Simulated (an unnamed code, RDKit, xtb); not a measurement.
**Isomers of C5H7BrO2, a sample narrowed down**

Which of a sample of isomers of C5H7BrO2 is the most stable in the gas at 298.15 K, and what are its properties? The sample is small against all isomers, and the most stable one of this formula need not be in it.

The funnel: GFN2-xTB relaxations, single points with a density functional, relaxations at B3LYP-D3(BJ)/def2-SVP, harmonic vibrations (at GFN2-xTB), and a last energy at a higher level. All values are calculated.

### Step 1. Drawing up candidates

Isomers were taken from a list of plausible structures; this is a sample, not all of them. That gives 14 candidates.

| label | SMILES | spin |
| --- | --- | --- |
| c086 | CO/C=C(\Br)CC=O | singlet |
| c139 | C[C@]1(CBr)COC1=O | singlet |
| c140 | C/C(Br)=C\COC=O | singlet |
| c202 | C[C@@]1(Br)CO[C@H]1C=O | singlet |
| c243 | O=C1CC[C@H](Br)CO1 | singlet |
| c249 | O=CCOC/C=C/Br | singlet |
| c292 | CC(=O)CO/C=C/Br | singlet |
| c312 | C=C(Br)OCCC=O | singlet |
| c377 | COC(=O)/C=C(/C)Br | singlet |
| c619 | C/C(=C/Br)COC=O | singlet |
| c773 | O=C1OC[C@@H]1CCBr | singlet |
| c836 | C/C(=C\C(=O)O)CBr | singlet |
| c881 | CO[C@@H]1C=C(Br)OC1 | singlet |
| c943 | C=C[C@H](Br)COC=O | singlet |

Candidates are built by distance geometry, with a force field where one applies, in up to four conformers (letters a to d).

### Step 2. Cheap relaxation of all starts

All 43 starts are relaxed the same way. One of them, c943d (taken from a list of plausible isomers, embedded by distance geometry and MMFF94), in full:

File start.xyz:

```xyz
15
c943d
C      0.943856     1.495262     0.803010
C     -0.138625     0.723270     1.154177
C     -1.490250     0.888784     0.511091
C     -2.102916    -0.450950     0.026701
C     -0.468747    -1.776861    -1.059126
Br    -2.701207     1.524170     1.951904
O     -1.405035    -0.844148    -1.208007
O     -0.128958    -2.352981    -0.033658
H      1.872674     1.284143     1.324775
H      0.857436     2.264263     0.071022
H      0.000176    -0.081838     1.939066
H     -1.534814     1.613514    -0.246802
H     -2.101576    -1.254026     0.746090
H     -3.138303    -0.278561    -0.275027
H     -0.046502    -2.001943    -2.090625
```

On the command line:

```console
$ xtb start.xyz --gfn 2 --opt
```

What it wrote, cut to the lines that bear on the results:

```text
* xtb version 6.7.1
[...]
          :  # basis functions                  45          :
[...]
          :  # electrons                        46          :
[...]
          :  Hamiltonian                  GFN2-xTB          :
[...]
          :  net charge                          0          :
          :  unpaired electrons                  0          :
[...]
   *** convergence criteria satisfied after 14 iterations ***
[...]
   *** GEOMETRY OPTIMIZATION CONVERGED AFTER 13 ITERATIONS ***
[...]
   *** convergence criteria satisfied after 3 iterations ***
[...]
         ::                     SUMMARY                     ::
         :::::::::::::::::::::::::::::::::::::::::::::::::::::
         :: total energy             -26.457194965918 Eh    ::
         :: gradient norm              0.000580294580 Eh/a0 ::
         :: HOMO-LUMO gap              4.251774579172 eV    ::
         ::.................................................::
         :: SCC energy               -26.726529524964 Eh    ::
         :: -> isotropic ES            0.043173069508 Eh    ::
         :: -> anisotropic ES          0.001163154876 Eh    ::
         :: -> anisotropic XC          0.003283930863 Eh    ::
         :: -> dispersion             -0.011660606109 Eh    ::
         :: repulsion energy           0.269334559046 Eh    ::
         :: add. restraining           0.000000000000 Eh    ::
         :: total charge              -0.000000000000 e     ::
         :::::::::::::::::::::::::::::::::::::::::::::::::::::
[...]
        23        2.0000           -0.4195842             -11.4175 (HOMO)
        24                         -0.2633344              -7.1657 (LUMO)
[...]
     #   Z          covCN         q      C6AA      α(0)
     1   6          2.839    -0.081    30.006     8.977
     2   6          2.970    -0.029    28.719     8.790
     3   6          3.795     0.055    19.657     6.313
     4   6          3.798     0.080    19.251     6.247
     5   6          2.663     0.339    21.243     7.541
     6  35          1.089    -0.173   189.832    22.215
     7   8          1.703    -0.247    18.100     5.744
     8   8          0.856    -0.365    20.991     6.143
     9   1          0.926     0.058     2.223     2.331
    10   1          0.926     0.048     2.346     2.395
    11   1          0.925     0.064     2.152     2.294
    12   1          0.925     0.065     2.138     2.286
    13   1          0.924     0.074     2.043     2.235
    14   1          0.924     0.072     2.060     2.244
[...]
     #   Z sym  total        # sym  WBO       # sym  WBO       # sym  WBO
 ---------------------------------------------------------------------------
     1   6      3.991 --     2      1.963     9      0.974    10      0.974
     2   6      3.987 --     1      1.963     3      1.034    11      0.962
     3   6      3.954 --     2      1.034     4      0.985    12      0.966
                             6      0.919
     4   6      3.923 --     3      0.985    14      0.968    13      0.965
                             7      0.937
     5   6      3.919 --     8      1.810     7      1.165    15      0.915
     6  35      1.019 --     3      0.919
     7   8      2.338 --     5      1.165     4      0.937     8      0.192
     8   8      2.079 --     5      1.810     7      0.192
     9   1      0.996 --     1      0.974
    10   1      0.998 --     1      0.974
    11   1      0.996 --     2      0.962
[...]
molecular dipole:
                 x           y           z       tot (Debye)
 q only:        0.094       0.301      -0.632
   full:        0.517       0.083      -1.304       3.571
molecular quadrupole (traceless):
[...]
          | TOTAL ENERGY              -26.457194965918 Eh   |
          | GRADIENT NORM               0.000580294580 Eh/α |
          | HOMO-LUMO GAP               4.251774579172 eV   |
           -------------------------------------------------
[...]
```

### Step 3. The minima found

43 of the 43 relaxations converged; 2 ended on a minimum already found. 41 distinct structures remain, the lowest 22 here:

| label | start | SMILES after | spin | energy (kcal/mol) |
| --- | --- | --- | --- | --- |
| c243b | drawn | O=C1CC[C@H](Br)CO1 | singlet | 0.0 |
| c243a | drawn | O=C1CC[C@H](Br)CO1 | singlet | 1.0 |
| c139a | drawn | C[C@]1(CBr)COC1=O | singlet | 12.8 |
| c139c | drawn | C[C@]1(CBr)COC1=O | singlet | 14.6 |
| c773a | drawn | O=C1OC[C@@H]1CCBr | singlet | 14.6 |
| c836b | drawn | C/C(=C\C(=O)O)CBr | singlet | 14.7 |
| c773c | drawn | O=C1OC[C@@H]1CCBr | singlet | 15.0 |
| c139b | drawn | C[C@]1(CBr)COC1=O | singlet | 15.3 |
| c773b | drawn | O=C1OC[C@@H]1CCBr | singlet | 15.5 |
| c773d | drawn | O=C1OC[C@@H]1CCBr | singlet | 15.5 |
| c377a | drawn | COC(=O)/C=C(/C)Br | singlet | 18.7 |
| c377b | drawn | COC(=O)/C=C(/C)Br | singlet | 19.4 |
| c619a | drawn | C/C(=C/Br)COC=O | singlet | 24.4 |
| c140b | drawn | C/C(Br)=C\COC=O | singlet | 24.5 |
| c140c | drawn | C/C(Br)=C\COC=O | singlet | 25.9 |
| c140a | drawn | C/C(Br)=C\COC=O | singlet | 26.0 |
| c881b | drawn | CO[C@@H]1C=C(Br)OC1 | singlet | 26.4 |
| c881a | drawn | CO[C@@H]1C=C(Br)OC1 | singlet | 26.9 |
| c619b | drawn | C/C(=C/Br)COC=O | singlet | 27.1 |
| c943d | drawn | C=C[C@H](Br)COC=O | singlet | 30.2 |
| c943a | drawn | C=C[C@H](Br)COC=O | singlet | 30.3 |
| c943b | drawn | C=C[C@H](Br)COC=O | singlet | 31.4 |

### Step 4. Second filter: single points

A choice of the minima (the low ones first, few conformers of a pattern, up to a cap) and the lowest that fell apart get a single point at r2SCAN-D4/def2-SVP on the tight-binding geometry, and one at HF/STO-3G for comparison. The lowest singlets are also tried as triplets at the same geometry (label ending in t). Within 30 kcal/mol but not screened, among others: c139b, c773b, c773d, c140a. The first, c243b:

File input.yaml:

```yaml
crystal:
  periodic: [false, false, false]
  atoms:
    - symbol: C
      position_ang: [0.385030, 2.455377, 1.053191]
    - symbol: C
      position_ang: [1.352409, 1.768711, 1.993953]
    - symbol: C
      position_ang: [0.694144, 0.548785, 2.652192]
    - symbol: C
      position_ang: [-0.083659, -0.276913, 1.620739]
    - symbol: C
      position_ang: [0.127985, 0.268078, 0.210528]
    - symbol: Br
      position_ang: [0.455379, -2.164574, 1.622254]
    - symbol: O
      position_ang: [0.130251, 3.624261, 1.066501]
    - symbol: O
      position_ang: [-0.208934, 1.638226, 0.160849]
    - symbol: H
      position_ang: [1.676389, 2.484007, 2.748639]
    - symbol: H
      position_ang: [2.229033, 1.462471, 1.416386]
    - symbol: H
      position_ang: [1.465360, -0.052666, 3.136157]
    - symbol: H
      position_ang: [0.008945, 0.890704, 3.430465]
    - symbol: H
      position_ang: [-1.151193, -0.287924, 1.849087]
    - symbol: H
      position_ang: [-0.529993, -0.227005, -0.507827]
    - symbol: H
      position_ang: [1.167931, 0.114267, -0.105434]
basis:
  gaussian:
    orbitals: def2-SVP
scf:
  lower_state_search: off
hamiltonian:
  xc: r2scan
  dispersion: d4
```

On the command line:

```console
$ dft run input.yaml --threads 4 --pin off --max-ram 7830MiB --events-out events.jsonl --progress --plain --runs-dir runs
```

What it wrote, cut to the lines that bear on the results:

```text
Warning: RAYON_NUM_THREADS=4 ignored (pool sized by the plan → 4); use --threads N
Functional definition: r2SCAN
  name "r2SCAN"
[...]
1827 factors; their error is unknown
[...]
mean field -79418.99350094 eV, -2918.5941790322 hartree, gradient 5.0e-6 eV, S^2 0.000000; 0 other end points of the search recorded, 0 dependent functions left out
reference -79418.99351011 eV, -2918.5941793694 hartree; 44, 44 occupied and 121, 121 virtual orbitals, 1827 factors
Total energy: -79419.10265324 eV, -2918.5981903055 hartree
Checks for a lower state left out: stability, starts, cluster_reference, orbital_swaps, neighbouring_geometries, increment
```

It took 2.8 s on 4 threads of Arm Neoverse V1, shared host; peak memory 0.25 GiB.

Relative energies in kcal/mol, each column from its lowest structure that stays in one piece:

| label | SMILES | spin | GFN2-xTB | HF/STO-3G | r2SCAN-D4/def2-SVP |
| --- | --- | --- | --- | --- | --- |
| c243a | O=C1CC[C@H](Br)CO1 | singlet | 1.0 | 2.4 | 0.0 |
| c243b | O=C1CC[C@H](Br)CO1 | singlet | 0.0 | 0.0 | 1.5 |
| c836b | C/C(=C\C(=O)O)CBr | singlet | 14.7 | 37.9 | 3.8 |
| c139a | C[C@]1(CBr)COC1=O | singlet | 12.8 | 14.5 | 13.0 |
| c139c | C[C@]1(CBr)COC1=O | singlet | 14.6 | 15.4 | 13.9 |
| c773a | O=C1OC[C@@H]1CCBr | singlet | 14.6 | 15.1 | 14.8 |
| c773c | O=C1OC[C@@H]1CCBr | singlet | 15.0 | 15.9 | 14.9 |
| c377a | COC(=O)/C=C(/C)Br | singlet | 18.7 | 36.0 | 15.7 |
| c377b | COC(=O)/C=C(/C)Br | singlet | 19.4 | 38.5 | 17.4 |
| c140b | C/C(Br)=C\COC=O | singlet | 24.5 | 45.1 | 21.1 |
| c619a | C/C(=C/Br)COC=O | singlet | 24.4 | 44.0 | 21.9 |
| c140c | C/C(Br)=C\COC=O | singlet | 25.9 | 45.2 | 22.4 |
| c619b | C/C(=C/Br)COC=O | singlet | 27.1 | 46.0 | 27.2 |
| c881b | CO[C@@H]1C=C(Br)OC1 | singlet | 26.4 | 21.5 | 44.9 |
| c881a | CO[C@@H]1C=C(Br)OC1 | singlet | 26.9 | 22.1 | 46.2 |
| c836bt | C/C(=C\C(=O)O)CBr | triplet | – | – | 81.7 |
| c243at | O=C1CC[C@H](Br)CO1 | triplet | – | – | 115.0 |

Measured from c243a, GFN2-xTB misplaces c881a by 20 kcal/mol against r2SCAN-D4/def2-SVP, so minima dropped on its energies alone could hide the lowest isomer.

### Step 5. Refinement at B3LYP-D3(BJ)/def2-SVP

5 candidates are relaxed at B3LYP-D3(BJ)/def2-SVP (chosen among the lowest in one piece, one conformer a pattern). The first, c243a:

File input.yaml:

```yaml
crystal:
  periodic: [false, false, false]
  atoms:
    - {symbol: C, position_ang: [1.592136, -0.111416, 0.548356]}
    - {symbol: C, position_ang: [0.934851, -0.795626, 1.732356]}
    - {symbol: C, position_ang: [-0.587824, -0.808192, 1.687116]}
    - {symbol: C, position_ang: [-1.051629, -1.211773, 0.299299]}
    - {symbol: C, position_ang: [-0.477695, -0.250917, -0.726477]}
    - {symbol: Br, position_ang: [-0.495378, -3.062340, -0.104917]}
    - {symbol: O, position_ang: [2.726592, 0.274433, 0.581757]}
    - {symbol: O, position_ang: [0.905401, 0.015128, -0.598546]}
    - {symbol: H, position_ang: [1.302503, -0.314671, 2.639564]}
    - {symbol: H, position_ang: [1.318583, -1.821758, 1.736439]}
    - {symbol: H, position_ang: [-0.980913, 0.190589, 1.899007]}
    - {symbol: H, position_ang: [-0.980817, -1.492325, 2.441960]}
    - {symbol: H, position_ang: [-2.139874, -1.222049, 0.219441]}
    - {symbol: H, position_ang: [-0.609691, -0.628218, -1.745765]}
    - {symbol: H, position_ang: [-1.014227, 0.705740, -0.643351]}
basis:
  gaussian:
    orbitals: def2-SVP
hamiltonian:
  xc: {name: B3LYP}
  dispersion: d3bj
scf:
  lower_state_search: "off"
relax:
  f_tol: 0.006
```

On the command line:

```console
$ dft run input.yaml --threads 4 --pin off --max-ram 7830MiB --events-out events.jsonl --progress --plain --runs-dir runs
```

What it wrote, cut to the lines that bear on the results:

```text
Warning: RAYON_NUM_THREADS=4 ignored (pool sized by the plan → 4); use --threads N
[...]
Functional definition: B3LYP
  name "B3LYP"
[...]
1830 factors; integrals over basis functions are off by at most 4.1e-4 eV
[...]
mean field -79425.04561711 eV, -2918.8165901992 hartree, gradient 3.2e-6 eV, S^2 0.000000; 0 other end points of the search recorded, 0 dependent functions left out
[...]
reference -79425.04587352 eV, -2918.8165996221 hartree; 44, 44 occupied and 121, 121 virtual orbitals, 1830 factors
relax step   1: F+E_penalty+E_count = -79425.80960865 eV  Δ(F+E_penalty+E_count) = +0.000e0 eV  max|allowed force component| = 4.635e-1 eV/Å  Δτ_max = 0.0000 Å  (17 SCF iters, accepted)
[...]
relax step   4: F+E_penalty+E_count = -79425.83837521 eV  Δ(F+E_penalty+E_count) = -7.676e-4 eV  max|allowed force component| = 8.829e-2 eV/Å  Δτ_max = 0.0125 Å  (21 SCF iters, accepted)
[...]
Atom 6 at     2.742309     0.296804     0.585203 Å, force     0.000042    -0.000037     0.000243 eV/Å
Atom 7 at     0.933291    -0.060955    -0.627246 Å, force     0.001864    -0.000675     0.002662 eV/Å
Atom 8 at     1.302366    -0.263092     2.643371 Å, force    -0.000011    -0.000392    -0.000527 eV/Å
Atom 9 at     1.346291    -1.794951     1.769713 Å, force    -0.000087    -0.000409     0.000028 eV/Å
Atom 10 at    -1.015126     0.167535     1.900568 Å, force     0.000071    -0.000095     0.000084 eV/Å
Atom 11 at    -0.983387    -1.519092     2.442290 Å, force     0.000047     0.000119     0.000252 eV/Å
Atom 12 at    -2.147998    -1.214053     0.207023 Å, force    -0.000300    -0.000147    -0.000239 eV/Å
Atom 13 at    -0.661731    -0.596632    -1.757608 Å, force    -0.001047    -0.000341     0.000000 eV/Å
Atom 14 at    -0.974842     0.719533    -0.596924 Å, force    -0.000810     0.000117    -0.000080 eV/Å
Dipole moment:    -0.895507     0.033639     0.282085 e Å
Checks for a lower state left out: stability, starts, cluster_reference, orbital_swaps, neighbouring_geometries, increment
```

It took 48 s on 4 threads of Arm Neoverse V1, shared host; peak memory 0.51 GiB.

Energy change by step (eV): 0.0000, -0.0251, -0.0280, -0.0288, -0.0294, -0.0296, -0.0301, -0.0302, -0.0303, -0.0303, -0.0303, -0.0303, -0.0303.

After the run. Bond lengths: C1–C2 1.522 Å, C2–C3 1.528 Å, C3–C4 1.520 Å, C4–C5 1.516 Å, C4–Br6 1.986 Å, C1–O7 1.199 Å, C1–O8 1.360 Å, C5–O8 1.423 Å, C2–H9 1.099 Å, C2–H10 1.103 Å, C3–H11 1.105 Å, C3–H12 1.099 Å, C4–H13 1.097 Å, C5–H14 1.098 Å, C5–H15 1.107 Å. Some angles: C1–C2–C3 115.6°, C2–C1–O7 122.8°, C2–C1–O8 118.0°, O7–C1–O8 119.0°, C2–C3–C4 110.5°, C3–C4–C5 109.8°, C3–C4–Br6 110.8°, C5–C4–Br6 110.6°, C4–C5–O8 114.7°, C1–O8–C5 123.6°.

### Step 6. After refinement

| label | spin | r2SCAN-D4/def2-SVP (kcal/mol) | B3LYP-D3(BJ)/def2-SVP, relaxed (kcal/mol) | time |
| --- | --- | --- | --- | --- |
| c243a | singlet | 0.0 | 0.0 | 48 s |
| c836b | singlet | 3.8 | 1.9 | 39 s |
| c139a | singlet | 13.0 | 13.2 | 29 s |
| c377a | singlet | 15.7 | 14.0 | 23 s |
| c773a | singlet | 14.8 | 14.5 | 36 s |

c243a: Bond lengths: C1–C2 1.522 Å, C2–C3 1.528 Å, C3–C4 1.520 Å, C4–C5 1.516 Å, C4–Br6 1.986 Å, C1–O7 1.199 Å, C1–O8 1.360 Å, C5–O8 1.423 Å, C2–H9 1.099 Å, C2–H10 1.103 Å, C3–H11 1.105 Å, C3–H12 1.099 Å, C4–H13 1.097 Å, C5–H14 1.098 Å, C5–H15 1.107 Å. Some angles: C1–C2–C3 115.6°, C2–C1–O7 122.8°, C2–C1–O8 118.0°, O7–C1–O8 119.0°, C2–C3–C4 110.5°, C3–C4–C5 109.8°, C3–C4–Br6 110.8°, C5–C4–Br6 110.6°, C4–C5–O8 114.7°, C1–O8–C5 123.6°.

c836b: Bond lengths: C1–C2 1.500 Å, C2–C3 1.351 Å, C3–C4 1.480 Å, C2–C5 1.499 Å, C5–Br6 1.985 Å, C4–O7 1.212 Å, C4–O8 1.352 Å, C1–H9 1.104 Å, C1–H10 1.094 Å, C1–H11 1.102 Å, C3–H12 1.092 Å, O8–H13 0.972 Å, C5–H14 1.095 Å, C5–H15 1.098 Å. Some angles: C1–C2–C3 125.9°, C1–C2–C5 116.3°, C3–C2–C5 117.8°, C2–C3–C4 126.3°, C3–C4–O7 128.0°, C3–C4–O8 110.3°, O7–C4–O8 121.7°, C2–C5–Br6 111.4°, C2–C1–H9 109.5°, C2–C1–H10 112.0°.

c139a: Bond lengths: C1–C2 1.525 Å, C2–C3 1.520 Å, C2–C4 1.544 Å, C2–C5 1.547 Å, C3–Br6 1.971 Å, C4–O7 1.462 Å, C5–O7 1.363 Å, C5–O8 1.189 Å, C1–H9 1.100 Å, C1–H10 1.101 Å, C1–H11 1.100 Å, C3–H12 1.097 Å, C3–H13 1.097 Å, C4–H14 1.099 Å, C4–H15 1.099 Å. Some angles: C1–C2–C3 113.8°, C1–C2–C4 116.7°, C1–C2–C5 113.6°, C3–C2–C4 115.1°, C3–C2–C5 111.1°, C4–C2–C5 82.6°, C2–C3–Br6 112.1°, C2–C4–O7 90.6°, C2–C5–O7 94.3°, C2–C5–O8 136.9°.

c377a: Bond lengths: C2–C3 1.479 Å, C3–C4 1.344 Å, C4–C5 1.497 Å, C4–Br6 1.902 Å, C1–O7 1.424 Å, C2–O7 1.354 Å, C2–O8 1.207 Å, C1–H9 1.101 Å, C1–H10 1.097 Å, C1–H11 1.101 Å, C3–H12 1.093 Å, C5–H13 1.102 Å, C5–H14 1.100 Å, C5–H15 1.102 Å. Some angles: C2–C3–C4 128.0°, C3–C2–O7 109.3°, C3–C2–O8 127.7°, O7–C2–O8 123.0°, C3–C4–C5 123.6°, C3–C4–Br6 123.2°, C5–C4–Br6 113.2°, C1–O7–C2 115.7°, C2–C3–H12 114.9°, C4–C3–H12 117.1°.

### Step 7. Harmonic analysis of the finalists

The lowest few in one piece go on as finalists (c377a, c773a drop out). In this search the thermal terms come from GFN2-xTB at its own nearest minimum. The first, c243a:

File start.xyz:

```xyz
15
c243a
C      1.614943    -0.109865     0.548501
C      0.937694    -0.770961     1.740088
C     -0.587812    -0.828539     1.683967
C     -1.054063    -1.215269     0.290107
C     -0.472065    -0.257501    -0.730615
Br    -0.537853    -3.086358    -0.132200
O      2.742309     0.296804     0.585203
O      0.933291    -0.060955    -0.627246
H      1.302366    -0.263092     2.643371
H      1.346291    -1.794951     1.769713
H     -1.015126     0.167535     1.900568
H     -0.983387    -1.519092     2.442290
H     -2.147998    -1.214053     0.207023
H     -0.661731    -0.596632    -1.757608
H     -0.974842     0.719533    -0.596924
```

On the command line:

```console
$ xtb start.xyz --gfn 2 --ohess tight
```

What it wrote, cut to the lines that bear on the results:

```text
* xtb version 6.7.1
[...]
          :  # basis functions                  45          :
[...]
          :  # electrons                        46          :
[...]
          :  Hamiltonian                  GFN2-xTB          :
[...]
          :  net charge                          0          :
          :  unpaired electrons                  0          :
[...]
   *** convergence criteria satisfied after 13 iterations ***
[...]
   *** GEOMETRY OPTIMIZATION CONVERGED AFTER 10 ITERATIONS ***
[...]
   *** convergence criteria satisfied after 3 iterations ***
[...]
         ::                     SUMMARY                     ::
         :::::::::::::::::::::::::::::::::::::::::::::::::::::
         :: total energy             -26.503735440233 Eh    ::
         :: gradient norm              0.000288473128 Eh/a0 ::
         :: HOMO-LUMO gap              4.733706099859 eV    ::
         ::.................................................::
         :: SCC energy               -26.738731451076 Eh    ::
         :: -> isotropic ES            0.049366706486 Eh    ::
         :: -> anisotropic ES          0.003669263428 Eh    ::
         :: -> anisotropic XC          0.001397471667 Eh    ::
         :: -> dispersion             -0.012158629605 Eh    ::
         :: repulsion energy           0.234996010843 Eh    ::
         :: add. restraining           0.000000000000 Eh    ::
         :: total charge              -0.000000000000 e     ::
         :::::::::::::::::::::::::::::::::::::::::::::::::::::
[...]
        23        2.0000           -0.4208257             -11.4512 (HOMO)
        24                         -0.2468644              -6.7175 (LUMO)
[...]
molecular dipole:
                 x           y           z       tot (Debye)
 q only:       -1.614       0.172       0.547
   full:       -2.050       0.679       0.656       5.737
molecular quadrupole (traceless):
[...]
          | TOTAL ENERGY              -26.503735440293 Eh   |
          | TOTAL ENTHALPY            -26.381202279021 Eh   |
          | TOTAL FREE ENERGY         -26.423294287190 Eh   |
          | GRADIENT NORM               0.000288656751 Eh/α |
[...]
```

### Step 8. Thermal terms of the finalists

As xtb prints them, at 298.15 K, with its own treatment of low modes:

| label | SMILES | spin | lowest mode (cm⁻¹) | zero-point (kcal/mol) | G − E (kcal/mol) |
| --- | --- | --- | --- | --- | --- |
| c243a | O=C1CC[C@H](Br)CO1 | singlet | 49 | 71.5 | 50.5 |
| c836b | C/C(=C\C(=O)O)CBr | singlet | 36 | 69.4 | 46.8 |
| c139a | C[C@]1(CBr)COC1=O | singlet | 65 | 70.6 | 48.9 |

(Part 1 of 2 ends here.)
